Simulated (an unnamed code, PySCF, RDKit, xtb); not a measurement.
# Which structure has the formula C3H6Te?

Given the formula C3H6Te and nothing else, which arrangement of the atoms is the most stable in the gas at 298.15 K, and what are its properties?

The funnel: GFN2-xTB relaxations, single points with a density functional, relaxations at PBE0-D3(BJ)/def2-SVP, harmonic vibrations, and a last energy at a higher level. All values are calculated.

6 further runs of the same task are left out: 6 set aside as unsound or not needed.

## (1) Drawing up candidates

All bonding patterns within simple valence rules are listed by program: one Lewis structure each, at most two rings and one unusual centre or charged pair. O–O, O–halogen and N–halogen bonds and N–N–N chains are not drawn. That gives 38 candidates.

c052 CC1=[TeH]C1; c062 C1[C@H]2C[Te@@H]12; c115 C=C[Te]C; c121 C=C=[TeH]C; c209 C[C@@H]1C=[TeH]1; c216 C/C=C/[TeH]; c228 [CH]C[Te]C; c229 C/C=C\[TeH]; c231 C=C[TeH]=C; c342 C#[Te]CC; c347 C=CC[TeH]; c351 CCC=[Te]; c370 CC(C)=[Te]; c381 [CH]C(C)[TeH] (triplet); c392 C=[Te](=C)=C; c411 C#[Te](=C)C; c417 C=C(C)[TeH]; c435 C=[Te]=CC; c440 C[Te]1=CC1; c443 C=[TeH]#CC; c490 C[C]C[TeH] (triplet); c503 C#[TeH]=CC; c530 [CH]CC[TeH]; c531 C#[TeH]1CC1; c536 C[C@@H]1C[Te]1; c712 CC#[Te]C; c740 C=[Te]1CC1; c760 C[C]C[TeH]; c763 [CH]CC[TeH] (triplet); c835 C=[Te@@H]1=CC1; c871 C1[C@H]2C[Te@H]12; c894 [CH]C(C)[TeH]; c903 [CH]C[Te]C (triplet); c915 C1C[Te]C1; c916 C1=[TeH]CC1; c940 C[TeH]1C=C1; c987 CCC#[TeH]; c992 [TeH]C1CC1.

Candidates are built by distance geometry, with a force field where one applies, in up to four conformers (letters a to d). 14 starts with atoms placed at random are added, to find patterns that the rules miss.

## (2) Search with GFN2-xTB

All 71 starts are relaxed the same way. One of them, c381b (enumerated, embedded by distance geometry and UFF), in full:

Input file start.xyz:

```xyz
10
c381b
C      0.662708     0.361579     1.407525
C      0.364688     1.044470     0.076566
C      1.479285     0.849316    -0.892101
Te    -0.134486     3.089747     0.422463
H      1.538297     0.815026     1.876953
H     -0.566737     0.562648    -0.311240
H      1.719334    -0.224243    -1.073859
H      1.252851     1.360189    -1.889855
H      2.372263     1.361879    -0.534019
H     -1.444001     2.675170     1.494562
```

Started as:

```bash
$ xtb start.xyz --gfn 2 --opt --uhf 2
```

Output (excerpt; [...] marks lines left out):

```text
* xtb version 6.7.1
[...]
          :  # basis functions                  28          :
[...]
          :  # electrons                        24          :
[...]
          :  Hamiltonian                  GFN2-xTB          :
[...]
          :  net charge                          0          :
          :  unpaired electrons                  2          :
[...]
   *** convergence criteria satisfied after 18 iterations ***
[...]
   *** GEOMETRY OPTIMIZATION CONVERGED AFTER 56 ITERATIONS ***
[...]
   *** convergence criteria satisfied after 3 iterations ***
[...]
         ::                     SUMMARY                     ::
         :::::::::::::::::::::::::::::::::::::::::::::::::::::
         :: total energy             -12.409542917482 Eh    ::
         :: gradient norm              0.000429135328 Eh/a0 ::
         :: HOMO-LUMO gap              2.456756056239 eV    ::
         ::.................................................::
         :: SCC energy               -12.553803603644 Eh    ::
         :: -> isotropic ES            0.003248664258 Eh    ::
         :: -> anisotropic ES          0.003063397560 Eh    ::
         :: -> anisotropic XC          0.006145621658 Eh    ::
         :: -> dispersion             -0.006010273613 Eh    ::
         :: repulsion energy           0.144260686161 Eh    ::
         :: add. restraining           0.000000000000 Eh    ::
         :: total charge              -0.000000000000 e     ::
         :::::::::::::::::::::::::::::::::::::::::::::::::::::
[...]
        13        1.0000           -0.2724092              -7.4126 (HOMO)
        14                         -0.1821250              -4.9559 (LUMO)
[...]
          | TOTAL ENERGY              -12.409542917482 Eh   |
          | GRADIENT NORM               0.000429135328 Eh/α |
          | HOMO-LUMO GAP               2.456756056239 eV   |
           -------------------------------------------------
[...]
```

## (3) Distinct minima at GFN2-xTB

71 of the 71 relaxations converged; 13 ended on a minimum already found. 58 distinct structures remain, the lowest 22 here:

```
label   start             SMILES after     spin  energy (kcal/mol)           note
c536a   drawn           C[C@@H]1C[Te]1  singlet                0.0               
c915a   drawn                C1C[Te]C1  singlet                1.7               
c992a   drawn               [TeH]C1CC1  singlet                5.1               
c052a   drawn              C=C(C)[TeH]  singlet                6.4  bonds changed
c216a   drawn              C/C=C/[TeH]  singlet                6.5               
c229a   drawn              C/C=C\[TeH]  singlet                7.5               
c347c   drawn                C=CC[TeH]  singlet                8.8               
c062a   drawn                C=CC[TeH]  singlet                9.0  bonds changed
c871a   drawn                C=CC[TeH]  singlet                9.5  bonds changed
 c165  random                C=CC[TeH]  singlet               10.6               
c370a   drawn               CC(C)=[Te]  singlet               12.1               
c351b   drawn                 CCC=[Te]  singlet               15.6               
c351a   drawn                 CCC=[Te]  singlet               16.5               
c115a   drawn                 C=C[Te]C  singlet               20.6               
c894b   drawn   [CH3][CH]1[CH][TeH]1 ‡  singlet               45.3  bonds changed
c760b   drawn   [CH3][C]1[CH2][TeH]1 ‡  singlet               47.2  bonds changed
c760a   drawn   [CH3][C]1[CH2][TeH]1 ‡  singlet               48.3  bonds changed
c940a   drawn               C#C.C[TeH]  singlet               48.4     fell apart
c894a   drawn   [CH3][CH]1[CH][TeH]1 ‡  singlet               49.0  bonds changed
c503b   drawn   [CH3][CH]1[CH][TeH]1 ‡  singlet               49.0  bonds changed
c916a   drawn  [CH]1[CH2][CH2][TeH]1 ‡  singlet               52.2               
c987a   drawn                CCC#[TeH]  singlet               52.7
```

‡ marks the bonded skeleton alone, with all bonds drawn single: no Lewis structure was assigned that passes a check against the bond lengths.

GFN2-xTB has no spin polarisation, so it can't rank spin states and is rough for open shells.

## (4) Single points on the low minima

A choice of the minima (the low ones first, few conformers of a pattern, up to a cap) and the lowest that fell apart get a single point at r2SCAN-D4/def2-SVP on the tight-binding geometry, and one at HF/STO-3G for comparison. The lowest singlets are also tried as triplets at the same geometry (label ending in t). Within 25 kcal/mol but not screened, among others: c871a, c165. The first, c536a:

Input file input.yaml:

```yaml
crystal:
  periodic: [false, false, false]
  atoms:
    - {symbol: C, position_ang: [-0.891292, 0.055377, 1.885749]}
    - {symbol: C, position_ang: [-0.326665, 0.440440, 0.556263]}
    - {symbol: C, position_ang: [0.958578, 1.107541, 0.477648]}
    - {symbol: Te, position_ang: [-0.593795, 2.522224, -0.073045]}
    - {symbol: H, position_ang: [-1.973830, -0.047221, 1.837498]}
    - {symbol: H, position_ang: [-0.643646, 0.798312, 2.640428]}
    - {symbol: H, position_ang: [-0.474725, -0.903924, 2.197530]}
    - {symbol: H, position_ang: [-0.562707, -0.245467, -0.244645]}
    - {symbol: H, position_ang: [1.624789, 0.850475, -0.328196]}
    - {symbol: H, position_ang: [1.457588, 1.341412, 1.403038]}
basis:
  gaussian:
    orbitals: def2-SVP
hamiltonian:
  xc: r2scan
  dispersion: d4
scf:
  lower_state_search: "off"
```

Started as:

```bash
$ dft run input.yaml --threads 2 --pin off --max-ram 4350MiB --events-out events.jsonl --progress --plain --runs-dir runs
```

Output (excerpt; [...] marks lines left out):

```text
Warning: RAYON_NUM_THREADS=2 ignored (pool sized by the plan → 2); use --threads N
Functional definition: r2SCAN
  name "r2SCAN"
[...]
1142 factors; their error is unknown
[...]
mean field -10499.82888583 eV, -385.8615945148 hartree, gradient 8.6e-6 eV, S^2 0.000000; 0 other end points of the search recorded, 0 dependent functions left out
reference -10499.82889479 eV, -385.8615948439 hartree; 24, 24 occupied and 74, 74 virtual orbitals, 1142 factors
Total energy: -10499.88046406 eV, -385.8634899797 hartree
Checks for a lower state left out: stability, starts, cluster_reference, orbital_swaps, neighbouring_geometries, increment
```

Run time: 2.3 s. Hardware: 2 threads of Intel Xeon Platinum 8375C at 2.90GHz (Ice Lake), shared host.

Relative energies in kcal/mol, each column from its lowest structure that stays in one piece:

```
 label          SMILES     spin  GFN2-xTB  HF/STO-3G  r2SCAN-D4/def2-SVP
 c536a  C[C@@H]1C[Te]1  singlet       0.0       15.5                 0.0
 c915a       C1C[Te]C1  singlet       1.7        0.0                 6.9
 c370a      CC(C)=[Te]  singlet      12.1       30.2                 8.5
 c052a     C=C(C)[TeH]  singlet       6.4       28.1                 9.7
 c216a     C/C=C/[TeH]  singlet       6.5       26.2                10.2
 c229a     C/C=C\[TeH]  singlet       7.5       27.8                10.3
 c347c       C=CC[TeH]  singlet       8.8       31.0                10.4
 c351b        CCC=[Te]  singlet      15.6       30.9                10.9
 c062a       C=CC[TeH]  singlet       9.0       31.5                11.4
 c351a        CCC=[Te]  singlet      16.5       32.7                12.7
 c992a      [TeH]C1CC1  singlet       5.1       26.0                14.9
 c115a        C=C[Te]C  singlet      20.6       27.9                15.6
c370at      CC(C)=[Te]  triplet         –          –                35.2
 c940a      C#C.C[TeH]  singlet      48.4       82.0                55.2
c915at       C1C[Te]C1  triplet         –          –                63.4
c536at  C[C@@H]1C[Te]1  triplet         –          –                72.3
```

## (5) Third filter: density-functional geometries

6 candidates are relaxed at PBE0-D3(BJ)/def2-SVP (chosen among the lowest in one piece). The first, c536a:

input.yaml: that of step 4 with these lines changed.

```diff
@@ -17,5 +17,7 @@
 hamiltonian:
-  xc: r2scan
-  dispersion: d4
+  xc: {name: PBE0}
+  dispersion: d3bj
 scf:
-  lower_state_search: "off"
+  lower_state_search: off
+relax:
+  f_tol: 0.003
```

Started as:

```bash
$ dft run input.yaml --threads 2 --pin off --max-ram 4350MiB --events-out events.jsonl --progress --plain --runs-dir runs
```

Output (excerpt; [...] marks lines left out):

```text
Warning: RAYON_NUM_THREADS=2 ignored (pool sized by the plan → 2); use --threads N
[...]
Functional definition: PBE0
  name "PBE0"
[...]
1204 factors; integrals over basis functions are off by at most 3.2e-4 eV
[...]
mean field -10495.45227838 eV, -385.7007571576 hartree, gradient 1.7e-6 eV, S^2 0.000000; 0 other end points of the search recorded, 0 dependent functions left out
[...]
Atom 6 at    -0.464608    -0.914447     2.222492 Å, force     0.000524    -0.000094    -0.000415 eV/Å
Atom 7 at    -0.584719    -0.222669    -0.270647 Å, force     0.000400     0.000352     0.000070 eV/Å
Atom 8 at     1.638535     0.850853    -0.359954 Å, force    -0.000461    -0.000137    -0.000344 eV/Å
Atom 9 at     1.480307     1.366545     1.406763 Å, force     0.000135    -0.000848    -0.000382 eV/Å
Dipole moment:     0.130349    -0.377859     0.161749 e Å
Checks for a lower state left out: stability, starts, cluster_reference, orbital_swaps, neighbouring_geometries, increment
```

Run time: 11 s. Hardware: 2 threads of Intel Xeon Platinum 8375C at 2.90GHz (Ice Lake), shared host.

Energy change by step (eV): 0.0000, -0.0385, -0.0402, -0.0406, -0.0408, -0.0408, -0.0408.

After the run. Bond lengths: C1–C2 1.500 Å, C2–C3 1.460 Å, C2–Te4 2.219 Å, C3–Te4 2.198 Å, C1–H5 1.099 Å, C1–H6 1.100 Å, C1–H7 1.105 Å, C2–H8 1.095 Å, C3–H9 1.093 Å, C3–H10 1.094 Å. Some angles: C1–C2–C3 120.9°, C1–C2–Te4 117.6°, C3–C2–Te4 69.9°, C2–C3–Te4 71.5°, C2–Te4–C3 38.6°, C1–C2–H8 115.5°, C3–C2–H8 115.8°, Te4–C2–H8 108.4°, C2–C1–H5 111.6°, C2–C1–H6 111.3°.

## (6) The relaxed candidates

```
label     spin  r2SCAN-D4/def2-SVP (kcal/mol)  PBE0-D3(BJ)/def2-SVP, relaxed (kcal/mol)  time
c536a  singlet                            0.0                                       0.0  11 s
c915a  singlet                            6.9                                       4.1  25 s
c370a  singlet                            8.5                                       7.2  31 s
c052a  singlet                            9.7                                      10.6  29 s
c216a  singlet                           10.2                                      10.8  33 s
c229a  singlet                           10.3                                      11.0  28 s
```

c536a: Bond lengths: C1–C2 1.500 Å, C2–C3 1.460 Å, C2–Te4 2.219 Å, C3–Te4 2.198 Å, C1–H5 1.099 Å, C1–H6 1.100 Å, C1–H7 1.105 Å, C2–H8 1.095 Å, C3–H9 1.093 Å, C3–H10 1.094 Å. Some angles: C1–C2–C3 120.9°, C1–C2–Te4 117.6°, C3–C2–Te4 69.9°, C2–C3–Te4 71.5°, C2–Te4–C3 38.6°, C1–C2–H8 115.5°, C3–C2–H8 115.8°, Te4–C2–H8 108.4°, C2–C1–H5 111.6°, C2–C1–H6 111.3°.

c915a: Bond lengths: C1–C2 1.532 Å, C1–C3 1.532 Å, C2–Te4 2.192 Å, C3–Te4 2.192 Å, C1–H5 1.105 Å, C1–H6 1.101 Å, C2–H7 1.097 Å, C2–H8 1.099 Å, C3–H9 1.097 Å, C3–H10 1.099 Å. Some angles: C1–C2–Te4 91.4°, C2–C1–C3 103.2°, C1–C3–Te4 91.4°, C2–Te4–C3 66.5°, C1–C2–H7 116.4°, C1–C2–H8 113.7°, Te4–C2–H7 115.2°, Te4–C2–H8 108.8°, C2–C1–H5 114.0°, C2–C1–H6 109.1°.

c370a: Bond lengths: C1–C2 1.491 Å, C2–C3 1.491 Å, C2–Te4 1.986 Å, C1–H5 1.106 Å, C1–H6 1.106 Å, C1–H7 1.096 Å, C3–H8 1.096 Å, C3–H9 1.106 Å, C3–H10 1.106 Å. Some angles: C1–C2–C3 115.5°, C1–C2–Te4 122.2°, C3–C2–Te4 122.2°, C2–C1–H5 109.9°, C2–C1–H6 109.9°, C2–C1–H7 112.9°, C2–C3–H8 112.9°, C2–C3–H9 109.9°, C2–C3–H10 109.9°, H5–C1–H6 105.8°.

c052a: Bond lengths: C1–C2 1.494 Å, C2–C3 1.336 Å, C2–Te4 2.133 Å, C1–H5 1.102 Å, C1–H6 1.101 Å, C1–H7 1.101 Å, Te4–H8 1.667 Å, C3–H9 1.093 Å, C3–H10 1.096 Å. Some angles: C1–C2–C3 124.5°, C1–C2–Te4 116.9°, C3–C2–Te4 118.5°, C2–C1–H5 111.1°, C2–C1–H6 110.6°, C2–C1–H7 111.3°, C2–C3–H9 122.8°, C2–C3–H10 120.1°, C2–Te4–H8 93.3°, H5–C1–H6 108.1°.

## (7) Are they minima? Harmonic frequencies

The lowest few in one piece go on as finalists (c052a, c216a, c229a drop out). Harmonic vibrations at PBE0-D3(BJ)/def2-SVP test each finalist and give the zero-point energy and the thermal terms. The first, c536a:

Input file input.yaml:

```yaml
crystal:
  periodic: [false, false, false]
  atoms:
    - {symbol: C, position_ang: [-0.900049, 0.047148, 1.896065]}
    - {symbol: C, position_ang: [-0.324030, 0.434371, 0.566273]}
    - {symbol: C, position_ang: [0.975733, 1.092063, 0.475297]}
    - {symbol: Te, position_ang: [-0.578718, 2.539103, -0.090103]}
    - {symbol: H, position_ang: [-1.990414, -0.077794, 1.843608]}
    - {symbol: H, position_ang: [-0.677742, 0.803996, 2.662474]}
    - {symbol: H, position_ang: [-0.464608, -0.914447, 2.222492]}
    - {symbol: H, position_ang: [-0.584719, -0.222669, -0.270647]}
    - {symbol: H, position_ang: [1.638535, 0.850853, -0.359954]}
    - {symbol: H, position_ang: [1.480307, 1.366545, 1.406763]}
basis:
  gaussian:
    orbitals: def2-SVP
magnetization:
  spin_polarized: false
hamiltonian:
  xc: pbe0
  dispersion: d3bj
scf:
  lower_state_search: off
phonons: {}
```

Started as:

```bash
$ dft run input.yaml --threads 2 --pin off --max-ram 4350MiB --events-out events.jsonl --progress --plain --runs-dir runs
```

Output (excerpt; [...] marks lines left out):

```text
Warning: RAYON_NUM_THREADS=2 ignored (pool sized by the plan → 2); use --threads N
[... 2 set-up lines as earlier in the session ...]
[...]
1204 factors; integrals over basis functions are off by at most 3.3e-4 eV
[...]
mean field -10495.49466638 eV, -385.7023148877 hartree, gradient 1.8e-6 eV, S^2 0.000000; 0 other end points of the search recorded, 0 dependent functions left out
[...]
Atom 9 at     1.480307     1.366545     1.406763 Å, force     0.000135    -0.000848    -0.000387 eV/Å
Dipole moment:     0.130349    -0.377859     0.161749 e Å
Vibrations: 227.46 242.84 387.89 427.30 526.03 786.38 880.40 922.17 956.09 968.72 1049.28 1185.61 1195.92 1361.73 1406.08 1443.53 1461.04 1475.45 3040.79 3136.59 3155.95 3172.59 3189.76 3263.94 cm⁻¹, zero-point energy 2.223255 eV
Checks for a lower state left out: stability, starts, cluster_reference, orbital_swaps, neighbouring_geometries, increment
```

It took 95 s on 2 threads of Intel Xeon Platinum 8375C at 2.90GHz (Ice Lake), shared host.

## (8) Thermal terms of the finalists

At 298.15 K and 1 atm, ideal gas, rigid rotor and harmonic oscillator:

```
label          SMILES     spin  point group  lowest mode (cm⁻¹)  zero-point (kcal/mol)  G − E (kcal/mol)
c536a  C[C@@H]1C[Te]1  singlet           C1                 227                   51.3              32.4
c915a       C1C[Te]C1  singlet           Cs                 173                   51.8              33.6
c370a      CC(C)=[Te]  singlet          C2v                 108                   50.5              31.6
```

Chiral structures get −RT ln 2 for their mirror image.

## (9) The final energy

Single points at CCSD(T)/def2-SVP + MP2/def2-TZVPP - MP2/def2-SVP on the refined geometries decide the order.

c536a, CCSD(T)/def2-SVP:

Input file input.yaml:

```yaml
basis:
  gaussian:
    orbitals: def2-SVP
crystal:
  periodic: [false, false, false]
  atoms:
    - symbol: C
      position_ang: [-0.900049, 0.047148, 1.896065]
    - symbol: C
      position_ang: [-0.324030, 0.434371, 0.566273]
    - symbol: C
      position_ang: [0.975733, 1.092063, 0.475297]
    - symbol: Te
      position_ang: [-0.578718, 2.539103, -0.090103]
    - symbol: H
      position_ang: [-1.990414, -0.077794, 1.843608]
    - symbol: H
      position_ang: [-0.677742, 0.803996, 2.662474]
    - symbol: H
      position_ang: [-0.464608, -0.914447, 2.222492]
    - symbol: H
      position_ang: [-0.584719, -0.222669, -0.270647]
    - symbol: H
      position_ang: [1.638535, 0.850853, -0.359954]
    - symbol: H
      position_ang: [1.480307, 1.366545, 1.406763]
magnetization:
  spin_polarized: false
  initial_magnetization: 0
correlation:
  method: ccsd_t
  frozen_orbitals: {H: 0, C: 1, Te: 4}
```

Started as:

```bash
$ dft run input.yaml --threads 2 --pin off --max-ram 4350MiB --events-out events.jsonl --progress --plain --runs-dir runs
```

Output (excerpt; [...] marks lines left out):

```text
Warning: RAYON_NUM_THREADS=2 ignored (pool sized by the plan → 2); use --threads N
Functional definition: HF
  name "HF"
[...]
1085 factors; integrals over basis functions are off by at most 1.4e-3 eV
[...]
mean field -10448.39667235 eV, -383.9714955313 hartree, gradient 7.7e-6 eV, S^2 0.000000; 0 other end points of the search recorded, 0 dependent functions left out
7 core orbitals not correlated: weight in the atoms' cores, before any rotation towards them, 1.000 or more for the frozen orbitals, at most 0.000 for the correlated occupied ones
reference -10448.39667235 eV, -383.9714955313 hartree; 17, 17 occupied and 74, 74 virtual orbitals, 1085 factors
second order -14.91192113 eV of doubles, -0.00000000 eV of singles
cycle   1  -15.47242606 eV  change   -5.6e-1 eV  update   9.8e-2
[...]
cycle   9  -16.01816784 eV  change    1.6e-5 eV  update   1.9e-5
perturbative correction -0.58285426 eV, -0.0214194989 hartree
Total energy: -10464.99769445 eV, -384.5815718407 hartree
```

Wall time 6 s (2 threads of Intel Xeon Platinum 8375C at 2.90GHz (Ice Lake), shared host).

## (10) c536a at MP2/def2-TZVPP

Input file input.yaml:

```yaml
basis:
  gaussian: {orbitals: def2-TZVPP}
crystal:
  periodic: [false, false, false]
  atoms:
    - {symbol: C, position_ang: [-0.900049, 0.047148, 1.896065]}
    - {symbol: C, position_ang: [-0.324030, 0.434371, 0.566273]}
    - {symbol: C, position_ang: [0.975733, 1.092063, 0.475297]}
    - {symbol: Te, position_ang: [-0.578718, 2.539103, -0.090103]}
    - {symbol: H, position_ang: [-1.990414, -0.077794, 1.843608]}
    - {symbol: H, position_ang: [-0.677742, 0.803996, 2.662474]}
    - {symbol: H, position_ang: [-0.464608, -0.914447, 2.222492]}
    - {symbol: H, position_ang: [-0.584719, -0.222669, -0.270647]}
    - {symbol: H, position_ang: [1.638535, 0.850853, -0.359954]}
    - {symbol: H, position_ang: [1.480307, 1.366545, 1.406763]}
correlation: {method: mp2, frozen_orbitals: {H: 0, C: 1, Te: 4}}
```

Started as:

```bash
$ dft run input.yaml --threads 2 --pin off --max-ram 4350MiB --events-out events.jsonl --progress --plain --runs-dir runs
```

Output (excerpt; [...] marks lines left out):

```text
Warning: RAYON_NUM_THREADS=2 ignored (pool sized by the plan → 2); use --threads N
[... 2 set-up lines as earlier in the session ...]
[...]
1503 factors; integrals over basis functions are off by at most 1.1e-3 eV
[...]
mean field -10452.26907886 eV, -384.1138038455 hartree, gradient 1.3e-6 eV, S^2 0.000000; 0 other end points of the search recorded, 0 dependent functions left out
7 core orbitals not correlated: weight in the atoms' cores, before any rotation towards them, 1.000 or more for the frozen orbitals, at most 0.000 for the correlated occupied ones
reference -10452.26907886 eV, -384.1138038455 hartree; 17, 17 occupied and 203, 203 virtual orbitals, 1503 factors
second order -26.89179695 eV of doubles, -0.00000000 eV of singles
Total energy: -10479.16087580 eV, -385.1020591554 hartree
```

It took 4.5 s on 2 threads of Intel Xeon Platinum 8375C at 2.90GHz (Ice Lake), shared host.

[end of part 1 of 2]
